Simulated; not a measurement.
# CsBiSb: one candidate structure, part 2 of 4

Where does CsBiSb go from the start given, MnVAs type (P4/nmm, No. 129)?

DFT PBE, scalar-relativistic, plane waves, PAW.

## (3) Rough relaxation on the coarse mesh

input.yaml reads:

```yaml
crystal:
  lattice:
    - [4.9396784084, 0.0, 0.0]
    - [0.0, 4.9396784084, 0.0]
    - [0.0, 0.0, 8.6039589257]
  atoms:
    - { symbol: Cs, position: [0.0, 0.0, 0.0] }
    - { symbol: Cs, position: [0.5, 0.5, 0.0] }
    - { symbol: Sb, position: [0.0, 0.5, 0.727] }
    - { symbol: Sb, position: [0.5, 0.0, 0.273] }
    - { symbol: Bi, position: [0.0, 0.5, 0.351] }
    - { symbol: Bi, position: [0.5, 0.0, 0.649] }
basis:
  ecutwfc: 420
kpoints:
  mp_grid: { grid: [4, 4, 2] }
hamiltonian:
  xc: pbe
scf:
  occupations: { method: gaussian, width: 0.1 }
  lower_state_search: "off"
output:
  forces: true
  stress: true
  eigenvalues: true
relax:
  adjacent_minimum: "off"
  f_tol: 0.04
  max_steps: 70
  cell: { stress_tol: 0.4 }
```

Run with:

```
dft run input.yaml --threads 1 --pin off --max-ram 2560MiB --backend cpu --events-out ev --progress --plain --runs-dir out
```

The log of the run:

```text
Warning: RAYON_NUM_THREADS=1 ignored (pool sized by the plan → 1); use --threads N
Engine: dft, aarch64-unknown-linux-gnu
Pseudopotentials: kind: paw
Pseudopotential: Cs, paw, valence charge 9, recommended cutoff 420 eV (normal), Cs.paw
Pseudopotential: Sb, paw, valence charge 15, recommended cutoff 420 eV (normal), Sb.paw
Pseudopotential: Bi, paw, valence charge 15, recommended cutoff 420 eV (normal), Bi.paw
Functional definition: PBE
  parameter kappa = 0.804
  parameter beta = 0.06672455060314922
  exchange = pbe_x(kappa = kappa, mu = beta*pi^2/3)
  correlation = pbe_c(beta = beta)
Crystal: 6 atoms, lattice volume = 209.940 Å³
Basis set: ecut = 420 eV, 4121 PW (Γ), exchange–correlation on 72×72×120 points (8 copies of the dense FFT grid, shifted against one another)
Bands: 47, of which v1, the nominal top of the filled ones, is band 39 counted from 1 (38 counted from 0)
Symmetry: 16 space group operations
Space group: P4/nmm (ITA 129), of the structure as read, at distance tolerance 5.9e-5 Å
k-points: 12 of 32
Non-local potential: Cs, projectors of the file, l = 0: 3, l = 1: 2, l = 2: 2, l = 3: 2
Non-local potential: Sb, projectors of the file, l = 0: 2, l = 1: 2, l = 2: 2, l = 3: 2
Non-local potential: Bi, projectors of the file, l = 0: 2, l = 1: 2, l = 2: 2, l = 3: 2
PAW form: soft (Blöchl's): semilocal exchange-correlation on the pseudo side does not see the compensation charge
PAW one-centre angular grid: Cs, 194 points (default); XC on 64 Gauss nodes
PAW one-centre angular grid: Sb, 590 points (default); XC on 64 Gauss nodes
PAW one-centre angular grid: Bi, 590 points (default); XC on 64 Gauss nodes
Initial density: superposition of atomic densities (neutral atoms: chi_scale 0, normalization atom), corrected by the library's trained network
Initial wavefunctions: pseudopotential atomic-orbital guess
Functional: x = pbe(κ = 0.804, μ = 0.2195149727645171), c = pbe(β = 0.06672455060314922)
SCF iter   1: F=—  HF=-49102.423521 eV  |F-HF|=—  |Δ(HF+E_count)|=         —  Δρ=2.72e-3  dr2=3.98e-2  ethr=1.77e-3  ⟨swp⟩=11.8  Hψ=2785  notcnv=0
preconditioner: auto → Kerker (q_TF=auto, 2.313 Å⁻¹)  [metal: Δε(μ)=0.039 eV  Ē_g=8.504 eV  σ=0.100 eV  W_gap=0.22  n_scr=38 (ndim 8)  ℏωp=14.9 eV  f_vac=0.002  D(μ)=4.87/eV (n_scr^D=36)]
SCF iter   2: F=—  HF=-49102.417987 eV  |F-HF|=—  |Δ(HF+E_count)|=   5.53e-3  Δρ=1.51e-3  dr2=1.08e-2  ethr=5.11e-5  ⟨swp⟩=1.9  Hψ=801  notcnv=0
SCF iter   3: F=—  HF=-49102.416562 eV  |F-HF|=—  |Δ(HF+E_count)|=   1.42e-3  Δρ=4.57e-4  dr2=1.18e-3  ethr=1.38e-5  ⟨swp⟩=2.1  Hψ=687  notcnv=0
SCF iter   4: F=—  HF=-49102.416526 eV  |F-HF|=—  |Δ(HF+E_count)|=   3.65e-5  Δρ=1.66e-4  dr2=3.24e-4  ethr=1.52e-6  ⟨swp⟩=2.5  Hψ=908  notcnv=0
SCF iter   5: F=—  HF=-49102.416522 eV  |F-HF|=—  |Δ(HF+E_count)|=   3.75e-6  Δρ=7.03e-5  dr2=7.03e-5  ethr=4.15e-7  ⟨swp⟩=2.0  Hψ=609  notcnv=0
SCF iter   6: F=—  HF=-49102.416506 eV  |F-HF|=—  |Δ(HF+E_count)|=   1.60e-5  Δρ=2.90e-5  dr2=8.77e-6  ethr=9.01e-8  ⟨swp⟩=2.0  Hψ=632  notcnv=0
SCF iter   7: F=—  HF=-49102.416506 eV  |F-HF|=—  |Δ(HF+E_count)|=   5.10e-8  Δρ=9.62e-6  dr2=6.13e-7  ethr=1.12e-8  ⟨swp⟩=2.0  Hψ=707  notcnv=0
SCF iter   8: F=-49102.416506 eV  HF=-49102.416506 eV  |F-HF|=7.79e-9  |Δ(HF+E_count)|=   4.97e-8  Δρ=3.59e-6  dr2=6.68e-8  ethr=1.28e-10  ⟨swp⟩=11.1  Hψ=2876  notcnv=0
SCF 1 converged in 8 iterations: F = -49102.416506 eV  dr2 = 6.68e-8
relax step   1: F+E_penalty+E_count = -49102.41650595 eV  Δ(F+E_penalty+E_count) = +0.000e0 eV  max|allowed force component| = 2.517e0 eV/Å  Δτ_max = 0.0000 Å  P = +2.378 GPa  Ω = 209.940 Å³  (8 SCF iters, dr2 threshold 1.00e-7 eV, accepted)
Crystal: 6 atoms, lattice volume = 214.258 Å³
Basis set: ecut = 420 eV, 4201 PW (Γ), exchange–correlation on 72×72×120 points (8 copies of the dense FFT grid, shifted against one another)
Initial density: handed on by an earlier stage of this run
Initial wavefunctions: those handed on with the density
iter 1 solved again at ethr=1.09e-4 eV; its pass at ethr=3.10e-3 eV (dr2=8.49e-2 eV) is discarded
SCF iter   1: F=—  HF=-49103.239726 eV  |F-HF|=—  |Δ(HF+E_count)|=         —  Δρ=5.07e-3  dr2=8.42e-2  ethr=1.09e-4  ⟨swp⟩=1.2  Hψ=3185  notcnv=0
preconditioner: auto → Kerker (q_TF=auto, 2.305 Å⁻¹)  [metal: Δε(μ)=0.024 eV  Ē_g=8.564 eV  σ=0.100 eV  W_gap=0.13  n_scr=46 (ndim 8)  ℏωp=14.8 eV  f_vac=0.002  D(μ)=5.89/eV (n_scr^D=38)]
SCF iter   2: F=—  HF=-49103.228425 eV  |F-HF|=—  |Δ(HF+E_count)|=   1.13e-2  Δρ=3.01e-3  dr2=3.92e-2  ethr=1.08e-4  ⟨swp⟩=1.0  Hψ=564  notcnv=0
SCF iter   3: F=—  HF=-49103.220955 eV  |F-HF|=—  |Δ(HF+E_count)|=   7.47e-3  Δρ=4.61e-4  dr2=3.77e-3  ethr=5.03e-5  ⟨swp⟩=2.2  Hψ=745  notcnv=0
SCF iter   4: F=—  HF=-49103.220524 eV  |F-HF|=—  |Δ(HF+E_count)|=   4.30e-4  Δρ=1.90e-4  dr2=3.95e-4  ethr=4.84e-6  ⟨swp⟩=2.0  Hψ=636  notcnv=0
SCF iter   5: F=—  HF=-49103.220488 eV  |F-HF|=—  |Δ(HF+E_count)|=   3.62e-5  Δρ=7.92e-5  dr2=2.63e-5  ethr=5.06e-7  ⟨swp⟩=2.8  Hψ=983  notcnv=0
SCF iter   6: F=—  HF=-49103.220492 eV  |F-HF|=—  |Δ(HF+E_count)|=   4.29e-6  Δρ=2.83e-5  dr2=3.31e-6  ethr=3.37e-8  ⟨swp⟩=2.0  Hψ=1030  notcnv=0
SCF iter   7: F=-49103.220494 eV  HF=-49103.220494 eV  |F-HF|=2.01e-7  |Δ(HF+E_count)|=   1.24e-6  Δρ=9.48e-6  dr2=4.10e-7  ethr=7.69e-10  ⟨swp⟩=9.6  Hψ=2804  notcnv=0
SCF 2 converged in 7 iterations: F = -49103.220494 eV  dr2 = 4.10e-7
relax step   2: F+E_penalty+E_count = -49103.22049390 eV  Δ(F+E_penalty+E_count) = -8.040e-1 eV  max|allowed force component| = 1.281e0 eV/Å  Δτ_max = 0.1969 Å  P = +1.341 GPa  Ω = 214.258 Å³  energy of the carried Pulay correction = -4.968e-4 eV  (7 SCF iters, dr2 threshold 6.00e-7 eV, accepted)
Crystal: 6 atoms, lattice volume = 219.431 Å³
Basis set: ecut = 420 eV, 4313 PW (Γ), exchange–correlation on 72×72×120 points (8 copies of the dense FFT grid, shifted against one another)
iter 1 solved again at ethr=2.22e-4 eV; its pass at ethr=3.10e-3 eV (dr2=1.73e-1 eV) is discarded
SCF iter   1: F=—  HF=-49103.572241 eV  |F-HF|=—  |Δ(HF+E_count)|=         —  Δρ=5.62e-3  dr2=1.73e-1  ethr=2.22e-4  ⟨swp⟩=1.1  Hψ=3282  notcnv=0
preconditioner: auto → Kerker (q_TF=auto, 2.296 Å⁻¹)  [metal: Δε(μ)=0.067 eV  Ē_g=8.633 eV  σ=0.100 eV  W_gap=0.36  n_scr=46 (ndim 8)  ℏωp=14.6 eV  f_vac=0.002  D(μ)=7.67/eV (n_scr^D=58)]
SCF iter   2: F=—  HF=-49103.554774 eV  |F-HF|=—  |Δ(HF+E_count)|=   1.75e-2  Δρ=3.37e-3  dr2=8.13e-2  ethr=2.21e-4  ⟨swp⟩=1.0  Hψ=564  notcnv=0
SCF iter   3: F=—  HF=-49103.542012 eV  |F-HF|=—  |Δ(HF+E_count)|=   1.28e-2  Δρ=5.92e-4  dr2=3.94e-3  ethr=1.04e-4  ⟨swp⟩=2.0  Hψ=607  notcnv=0
SCF iter   4: F=—  HF=-49103.541835 eV  |F-HF|=—  |Δ(HF+E_count)|=   1.77e-4  Δρ=2.65e-4  dr2=4.10e-4  ethr=5.06e-6  ⟨swp⟩=2.0  Hψ=693  notcnv=0
SCF iter   5: F=—  HF=-49103.541826 eV  |F-HF|=—  |Δ(HF+E_count)|=   8.87e-6  Δρ=9.15e-5  dr2=3.33e-5  ethr=5.26e-7  ⟨swp⟩=2.0  Hψ=1033  notcnv=0
SCF iter   6: F=—  HF=-49103.541836 eV  |F-HF|=—  |Δ(HF+E_count)|=   1.01e-5  Δρ=3.09e-5  dr2=3.79e-6  ethr=4.27e-8  ⟨swp⟩=2.0  Hψ=1023  notcnv=0
SCF iter   7: F=-49103.541838 eV  HF=-49103.541838 eV  |F-HF|=1.53e-7  |Δ(HF+E_count)|=   2.01e-6  Δρ=1.06e-5  dr2=5.38e-7  ethr=7.69e-10  ⟨swp⟩=9.8  Hψ=2834  notcnv=0
SCF 3 converged in 7 iterations: F = -49103.541838 eV  dr2 = 5.38e-7
relax step   3: F+E_penalty+E_count = -49103.54183804 eV  Δ(F+E_penalty+E_count) = -3.213e-1 eV  max|allowed force component| = 2.791e-1 eV/Å  Δτ_max = 0.1952 Å  P = +0.901 GPa  Ω = 219.431 Å³  energy of the carried Pulay correction = -1.079e-3 eV  (7 SCF iters, dr2 threshold 6.00e-7 eV, accepted)
Crystal: 6 atoms, lattice volume = 224.803 Å³
Basis set: ecut = 420 eV, 4377 PW (Γ), exchange–correlation on 72×72×120 points (8 copies of the dense FFT grid, shifted against one another)
iter 1 solved again at ethr=1.42e-4 eV; its pass at ethr=3.10e-3 eV (dr2=1.11e-1 eV) is discarded
SCF iter   1: F=—  HF=-49103.600905 eV  |F-HF|=—  |Δ(HF+E_count)|=         —  Δρ=3.09e-3  dr2=1.12e-1  ethr=1.42e-4  ⟨swp⟩=1.2  Hψ=2864  notcnv=0
preconditioner: auto → Kerker (q_TF=auto, 2.287 Å⁻¹)  [metal: Δε(μ)=0.053 eV  Ē_g=8.553 eV  σ=0.100 eV  W_gap=0.28  n_scr=46 (ndim 8)  ℏωp=14.4 eV  f_vac=0.004  D(μ)=6.22/eV (n_scr^D=38)]
SCF iter   2: F=—  HF=-49103.591426 eV  |F-HF|=—  |Δ(HF+E_count)|=   9.48e-3  Δρ=1.91e-3  dr2=5.55e-2  ethr=1.42e-4  ⟨swp⟩=1.0  Hψ=564  notcnv=0
SCF iter   3: F=—  HF=-49103.583273 eV  |F-HF|=—  |Δ(HF+E_count)|=   8.15e-3  Δρ=4.88e-4  dr2=1.77e-3  ethr=7.11e-5  ⟨swp⟩=2.0  Hψ=646  notcnv=0
SCF iter   4: F=—  HF=-49103.583145 eV  |F-HF|=—  |Δ(HF+E_count)|=   1.28e-4  Δρ=1.97e-4  dr2=2.90e-4  ethr=2.27e-6  ⟨swp⟩=2.2  Hψ=913  notcnv=0
SCF iter   5: F=—  HF=-49103.583143 eV  |F-HF|=—  |Δ(HF+E_count)|=   1.85e-6  Δρ=7.04e-5  dr2=2.45e-5  ethr=3.72e-7  ⟨swp⟩=2.0  Hψ=651  notcnv=0
SCF iter   6: F=—  HF=-49103.583157 eV  |F-HF|=—  |Δ(HF+E_count)|=   1.45e-5  Δρ=2.80e-5  dr2=3.09e-6  ethr=3.14e-8  ⟨swp⟩=2.7  Hψ=990  notcnv=0
SCF iter   7: F=-49103.583159 eV  HF=-49103.583159 eV  |F-HF|=4.83e-8  |Δ(HF+E_count)|=   2.02e-6  Δρ=1.15e-5  dr2=5.28e-7  ethr=7.69e-10  ⟨swp⟩=9.3  Hψ=2773  notcnv=0
SCF 4 converged in 7 iterations: F = -49103.583159 eV  dr2 = 5.28e-7
relax step   4: F+E_penalty+E_count = -49103.58315925 eV  Δ(F+E_penalty+E_count) = -4.132e-2 eV  max|allowed force component| = 1.575e-1 eV/Å  Δτ_max = 0.0787 Å  P = -0.084 GPa  Ω = 224.803 Å³  energy of the carried Pulay correction = -1.669e-3 eV  (7 SCF iters, dr2 threshold 6.00e-7 eV, accepted)
Crystal: 6 atoms, lattice volume = 224.663 Å³
iter 1 solved again at ethr=2.16e-6 eV; its pass at ethr=3.10e-3 eV (dr2=1.68e-3 eV) is discarded
SCF iter   1: F=—  HF=-49103.588446 eV  |F-HF|=—  |Δ(HF+E_count)|=         —  Δρ=6.02e-4  dr2=1.94e-3  ethr=2.16e-6  ⟨swp⟩=2.9  Hψ=2785  notcnv=0
preconditioner: auto → Kerker (q_TF=auto, 2.287 Å⁻¹)  [metal: Δε(μ)=0.058 eV  Ē_g=8.588 eV  σ=0.100 eV  W_gap=0.32  n_scr=46 (ndim 8)  ℏωp=14.4 eV  f_vac=0.002  D(μ)=6.02/eV (n_scr^D=38)]
SCF iter   2: F=—  HF=-49103.588199 eV  |F-HF|=—  |Δ(HF+E_count)|=   2.47e-4  Δρ=3.46e-4  dr2=7.54e-4  ethr=2.16e-6  ⟨swp⟩=1.0  Hψ=564  notcnv=0
SCF iter   3: F=—  HF=-49103.588056 eV  |F-HF|=—  |Δ(HF+E_count)|=   1.43e-4  Δρ=6.29e-5  dr2=5.37e-5  ethr=9.67e-7  ⟨swp⟩=2.2  Hψ=868  notcnv=0
SCF iter   4: F=—  HF=-49103.588063 eV  |F-HF|=—  |Δ(HF+E_count)|=   7.21e-6  Δρ=3.15e-5  dr2=6.86e-6  ethr=6.88e-8  ⟨swp⟩=2.0  Hψ=694  notcnv=0
SCF iter   5: F=-49103.588063 eV  HF=-49103.588063 eV  |F-HF|=1.48e-7  |Δ(HF+E_count)|=   2.77e-8  Δρ=9.39e-6  dr2=3.76e-7  ethr=7.69e-10  ⟨swp⟩=6.8  Hψ=3207  notcnv=0
SCF 5 converged in 5 iterations: F = -49103.588063 eV  dr2 = 3.76e-7
relax step   5: F+E_penalty+E_count = -49103.58806322 eV  Δ(F+E_penalty+E_count) = -4.904e-3 eV  max|allowed force component| = 9.240e-3 eV/Å  Δτ_max = 0.0224 Å  P = +0.019 GPa  Ω = 224.663 Å³  energy of the carried Pulay correction = -1.654e-3 eV  (5 SCF iters, dr2 threshold 6.00e-7 eV, accepted)
Initial wavefunctions: pseudopotential atomic-orbital guess (no wavefunctions were taken with the density)
iter 1 solved again at ethr=2.69e-6 eV; its pass at ethr=3.10e-3 eV (dr2=2.10e-3 eV) is discarded
SCF iter   1: F=—  HF=-49103.587562 eV  |F-HF|=—  |Δ(HF+E_count)|=         —  Δρ=2.46e-4  dr2=4.75e-6  ethr=2.69e-6  ⟨swp⟩=3.1  Hψ=4056  notcnv=0
eigensolver tolerance schedule: the retry pair's looser diagonalisation over-reported the residual by 440.87 of it (diagonalisation noise at 0.62 of the residual, at the tolerance the schedule requests for it); recorded, not acted on — ethr = c·dr2/N_el stays at c = 1.0e-1
preconditioner: auto → Kerker (q_TF=auto, 2.287 Å⁻¹)  [metal: Δε(μ)=0.058 eV  Ē_g=8.589 eV  σ=0.100 eV  W_gap=0.32  n_scr=46 (ndim 8)  ℏωp=14.4 eV  f_vac=0.002  D(μ)=6.03/eV (n_scr^D=38)]
SCF iter   2: F=—  HF=-49103.589006 eV  |F-HF|=—  |Δ(HF+E_count)|=   1.44e-3  Δρ=1.24e-4  dr2=1.18e-6  ethr=6.09e-9  ⟨swp⟩=2.6  Hψ=1134  notcnv=0
SCF iter   3: F=—  HF=-49103.589486 eV  |F-HF|=—  |Δ(HF+E_count)|=   4.80e-4  Δρ=1.55e-5  dr2=1.44e-7  ethr=1.51e-9  ⟨swp⟩=2.0  Hψ=772  notcnv=0
SCF iter   4: F=—  HF=-49103.589493 eV  |F-HF|=—  |Δ(HF+E_count)|=   6.75e-6  Δρ=2.52e-6  dr2=5.34e-8  ethr=1.84e-10  ⟨swp⟩=2.2  Hψ=815  notcnv=0
SCF iter   5: F=—  HF=-49103.589493 eV  |F-HF|=—  |Δ(HF+E_count)|=   7.36e-8  Δρ=9.35e-7  dr2=6.23e-9  ethr=6.85e-11  ⟨swp⟩=2.0  Hψ=713  notcnv=0
SCF iter   6: F=-49103.589493 eV  HF=-49103.589493 eV  |F-HF|=8.73e-11  |Δ(HF+E_count)|=   5.03e-9  Δρ=2.22e-7  dr2=1.30e-10  ethr=4.92e-12  ⟨swp⟩=7.6  Hψ=2262  notcnv=0
SCF 6 converged in 6 iterations: F = -49103.589493 eV  dr2 = 1.30e-10
relax step   6: F+E_penalty+E_count = -49103.58949321 eV  Δ(F+E_penalty+E_count) = -1.430e-3 eV  max|allowed force component| = 9.207e-3 eV/Å  Δτ_max = 0.0000 Å  P = +0.014 GPa  Ω = 224.663 Å³  stress off target by 1.65e-1 GPa  SCF on the basis re-selected at this cell (its energy is not comparable with the rows above)  (6 SCF iters)
basis re-selected at this cell: Δ(F+E_penalty+E_count) = -1.430e-3 eV, ΔP = -0.005 GPa vs the last step (what re-selecting the basis moved, of the pressure what is left beyond the Pulay correction that the steps carried, after the strain that the cell walked since its last selection, with what the two solves' SCF thresholds leave and, on support functions, any second-order correction that the steps lacked; it is no measure of the basis error at this ecutwfc). This SCF's stress stands 1.65e-1 GPa from its target on what of the cell is left free (relax.cell.stress_tol is 4.00e-1 GPa) and its largest allowed force component is 9.21e-3 eV/Å (relax.f_tol is 4.00e-2 eV/Å): within both
SCF converged after 6 iterations
Free energy (F): -49103.589493 eV
Harris-Foulkes:  -49103.589493 eV  (|F-HF|=8.73e-11)
Internal energy: -49103.559362 eV  (E = F + TS)
E sigma→0 (E₀):  -49103.574428 eV
Entropy (-TS):   -0.030131 eV (-5.022 meV/atom)
Fermi energy:    8.842783 eV
--- Per-component energies (eV) ---
  E_band       = -672.120817
  E_kinetic    = 1302.936984
  E_local      = -7473.765415  (includes V_loc(G=0)·N_el)
  E_nonlocal   = 1903.452119
  E_hartree    = 2965.667278
  E_xc         = -927.224724
  E_vxc        = -733.067481  (∫ρ·V_xc dr)
  E_paw        = -40610.821536  (= ΣΔE_a)
  E_vpaw       = -1603.010273  (= ΣTr[D̂ρ^β])
  E_aug_tail   = -0.000872  (compensation charges beyond the density's cutoff)
  E_ewald      = -6263.803197
  E_smearing   = -0.030131  (= −TS)
  E_closure    = -0.000000  (closes the sum)
  Σ components = -49103.589493   (vs F -49103.589493, Δ=0.00e0)
--- Forces (eV/Å), atoms counted from 1 ---
  atom   1  Cs    -0.00000000     0.00000000     0.00000000
  atom   2  Cs     0.00000000    -0.00000000     0.00000000
  atom   3  Sb     0.00000000     0.00000000     0.00920745
  atom   4  Sb    -0.00000000    -0.00000000    -0.00920745
  atom   5  Bi     0.00000000     0.00000000     0.00641044
  atom   6  Bi    -0.00000000    -0.00000000    -0.00641044
  max |Σ_I F_I| component: 4.34e-18 eV/Å
--- Stress (GPa, compression-positive) ---
       -0.061390      -0.000000       0.000000
       -0.000000      -0.061390       0.000000
        0.000000       0.000000       0.165439
  P = ⅓ Tr σ = 0.0142 GPa (0.142 kbar)
--- Band table (eV; the first three rows and the last of 12) ---
  k-point 0: bands = ["-20.1900", "-20.1898", "-20.1764", "-20.1764", "-20.1754", "-20.1754", "-20.1494", "-20.1491", "-20.1455", "-20.1449", "-14.6967", "-14.1378", "-14.1286", "-14.1140", "-14.1140", "-14.1091", "-14.1091", "-14.1050", "-14.0805", "-14.0750", "-14.0714", "-14.0559", "-2.9775", "-2.4790", "-2.2697", "-2.2697", "-1.0415", "-0.7731", "-0.3664", "-0.3664", "0.3396", "1.2309", "4.9417", "6.0597", "6.0597", "6.5018", "6.8930", "6.8930", "9.6863", "9.8097", "10.3087", "10.3556", "10.4712", "10.4712", "11.1015", "11.2723", "11.3757"]
  k-point 1: bands = ["-20.1900", "-20.1898", "-20.1764", "-20.1764", "-20.1754", "-20.1754", "-20.1494", "-20.1491", "-20.1455", "-20.1449", "-14.6967", "-14.1364", "-14.1301", "-14.1139", "-14.1139", "-14.1092", "-14.1092", "-14.1038", "-14.0826", "-14.0750", "-14.0714", "-14.0549", "-3.2253", "-2.2691", "-2.2691", "-1.8546", "-1.2830", "-0.7732", "-0.3663", "-0.3663", "-0.0002", "1.2150", "5.7859", "5.8500", "5.8500", "7.2918", "7.2918", "7.2931", "7.9649", "8.1351", "10.3228", "10.3228", "10.3576", "10.7756", "11.2071", "11.2071", "11.7437"]
  k-point 2: bands = ["-20.1899", "-20.1898", "-20.1763", "-20.1762", "-20.1756", "-20.1755", "-20.1492", "-20.1489", "-20.1454", "-20.1450", "-14.6101", "-14.1830", "-14.1360", "-14.1296", "-14.1134", "-14.1099", "-14.1092", "-14.1079", "-14.0799", "-14.0760", "-14.0752", "-14.0727", "-2.7684", "-2.3317", "-2.0986", "-2.0452", "-1.1768", "-0.9222", "-0.7693", "-0.7190", "0.2536", "0.8245", "5.3384", "6.2946", "6.4520", "6.5905", "7.2857", "7.5509", "8.9951", "9.2359", "9.5905", "10.1306", "10.2173", "10.3912", "10.5516", "10.5991", "11.3046"]
  k-point 11: bands = ["-20.1896", "-20.1896", "-20.1766", "-20.1766", "-20.1754", "-20.1754", "-20.1485", "-20.1485", "-20.1454", "-20.1454", "-14.3851", "-14.3851", "-14.1326", "-14.1326", "-14.1152", "-14.1152", "-14.1022", "-14.1022", "-14.0781", "-14.0781", "-14.0757", "-14.0757", "-2.8343", "-2.8343", "-2.0041", "-2.0041", "-1.1792", "-1.1792", "-0.0933", "-0.0933", "0.4227", "0.4227", "4.9695", "4.9695", "5.8404", "5.8404", "5.8841", "5.8841", "10.4033", "10.4033", "11.0930", "11.0930", "11.5005", "11.5005", "12.2349", "12.2349", "12.5535"]
--- Relaxed structure (5 steps of the walk, 5 accepted, 1 SCFs on fresh bases) ---
  F+E_penalty+E_count = -49103.58949321 eV   max|allowed force component| = 9.207e-3 eV/Å   (the final SCF, on the basis selected at the relaxed cell)
  cell:  # Å, volume = 224.6628 Å³
    - [5.028797587045536, 4.802070400864013e-34, 1.34057798690787e-33]
    - [6.40276053448535e-34, 5.028797587045536, 6.002588001080016e-34]
    - [2.8926442547848748e-33, 1.0455340679945331e-33, 8.883884305266482]
  atoms:
    - { symbol: Cs, position: [-4.627910020538374e-34, -2.8683294883766805e-35, -2.6882562487913834e-19] }
    - { symbol: Cs, position: [0.5, 0.5, -2.688256248791384e-19] }
    - { symbol: Sb, position: [-2.136270882670631e-34, 0.5, 0.6736528827479695] }
    - { symbol: Sb, position: [0.5, 1.7616112079056785e-35, 0.32634711725203036] }
    - { symbol: Bi, position: [7.5195922799708665e-34, 0.5, 0.3391678997485522] }
    - { symbol: Bi, position: [0.5, 1.289479097429518e-35, 0.6608321002514479] }
```

Wall time 60 s (1 thread of Arm Neoverse V1, shared host); peak memory 0.52 GiB.

Relaxation path:

```csv
step,E - E(step 1) (eV/cell),largest force component (eV/Å),pressure (GPa),volume (Å³)
1,0.0000,2.5168,2.38,209.94
2,-0.8040,1.2810,1.34,214.26
3,-1.1253,0.2791,0.90,219.43
4,-1.1667,0.1575,-0.08,224.80
5,-1.1716,0.0092,0.02,224.66
6,-1.1730,0.0092,0.01,224.66
```

Step 1 is the start. Step 6 repeats the geometry before it on a plane-wave basis chosen anew for that cell, so its energy need not be comparable with the rows above.

|  | before | after | change |
| --- | --- | --- | --- |
| a (Å) | 4.940 | 5.029 | +1.8 % |
| b (Å) | 4.940 | 5.029 | +1.8 % |
| c (Å) | 8.604 | 8.884 | +3.3 % |
| volume (Å³/atom) | 34.99 | 37.44 | +7.0 % |
| shortest distance (Å) | 3.235 | 2.972 | -8.1 % |
| space group (0.01 Å) | P4/nmm | P4/nmm | same |

The run keeps the 16 symmetry operations of the start, so it could not have lowered the symmetry.

[end of part 2 of 4]
